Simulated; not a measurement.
# GaNHO+ (singlet): inputs that go wrong

2 inputs are run for GaNHO+ (singlet) as typed; the log has to tell whether the result can be used and what must change.

Program: an electronic-structure code, Gaussian basis. Level of theory: the settings change from run to run. These are calculated values, not measurements.

20 further runs of the same task are left out: 8 that didn't finish, 12 set aside as unsound or not needed.

### 1 What is computed

The geometry is a PBE0/def2-TZVP stationary point (not a proven minimum) of the parent state, kept for this charge and spin. No spin-orbit coupling is included. 

4 atoms, charge 1, spin multiplicity 1.

Atoms are counted from 1 here; the program's logs count them from 0.

Bond lengths: N1–Ga2 1.824 Å, N1–H4 1.026 Å, Ga2–O3 1.646 Å. Angles: Ga2–N1–H4 110.7°, N1–Ga2–O3 174.4°.

### 2 Input 1

File in.yaml:

```yaml
crystal:
  periodic: [false, false, false]
  atoms:
    - {symbol: N, position_ang: [0.000002, -0.305202, 1.208781]}
    - {symbol: Ga, position_ang: [-0.000020, -0.148364, -0.607989]}
    - {symbol: O, position_ang: [0.000006, -0.166513, -2.253636]}
    - {symbol: H, position_ang: [0.000012, 0.620079, 1.652845]}
basis:
  gaussian: {orbitals: "6-31G*"}
total_charge: 1
magnetization: {spin_polarized: false}
correlation: {method: sc_nevpt2, electrons: outside_noble_gas}
scf: {lower_state_search: full}
```

Started as:

```bash
$ dft run in.yaml --threads 1 --pin off --events-out ev --progress --plain --max-ram 2393MiB
```

Log:

```text
Error: this correlation method needs an active space: name one as the reference
```

Wall time 0.03 s (1 thread of Arm Neoverse N1, shared host).

Diagnosis: The run was refused. This method needs an active space and has none. To mend it, add an active_space block.

### 3 Input 2

File in.yaml:

```yaml
crystal:
  periodic: [false, false, false]
  atoms:
    - {symbol: N, position_ang: [0.000002, -0.305202, 1.208781]}
    - {symbol: Ga, position_ang: [-0.000020, -0.148364, -0.607989]}
    - {symbol: O, position_ang: [0.000006, -0.166513, -2.253636]}
    - {symbol: H, position_ang: [0.000012, 0.620079, 1.652845]}
basis:
  gaussian: {orbitals: cc-pVDZ, point_charges: [{charge: -0.50, position_ang: [4.913, 0.335, 0.923]}]}
total_charge: 1
magnetization: {spin_polarized: false}
hamiltonian: {xc: {name: PBE}, pseudopotentials: {relativity: scalar}}
correlation: {method: mrci, electrons: valence}
scf: {lower_state_search: off}
```

Same command.

Log:

```text
Error: YAML parse error: error: line 13 column 23: unknown variant `mrci`, expected one of mp2, rpa, ccsd, ccsd_t, bccd, bccd_t, ccsdt, ccsdt_q, ccsdt_q_b, ccsdtq, fci, sc_nevpt2, fic_nevpt4_sd, fic_mrcisd_q, fic_mrcisd_q_relaxed
  --> <input>:13:23
   |
11 | magnetization: {spin_polarized: false}
12 | hamiltonian: {xc: {name: PBE}, pseudopotentials: {relativity: scalar}}
13 | correlation: {method: mrci, electrons: valence}
   |                       ^ unknown variant `mrci`, expected one of mp2, rpa, ccsd, ccsd_t, bccd, bccd_t, ccsdt, ccsdt_q, ccsdt_q_b, ccsdtq, fci, sc_nevpt2, fic_nevpt4_sd, fic_mrcisd_q, fic_mrcisd_q_relaxed
14 | scf: {lower_state_search: off}
   |
```

It took 0.03 s on 1 thread of Arm Neoverse N1, shared host.

**Diagnosis.** The run was refused. The method's name isn't one that the program knows. Cure: name one from the list in the message.

### 4 Summary

```csv
input,level,ended,cause,time
1,'sc_nevpt2'/6-31G*,refused,this method needs an active space and has none,0.03 s
2,'mrci'/cc-pVDZ,refused,the method's name isn't one that the program knows,0.03 s
```

2 refused.
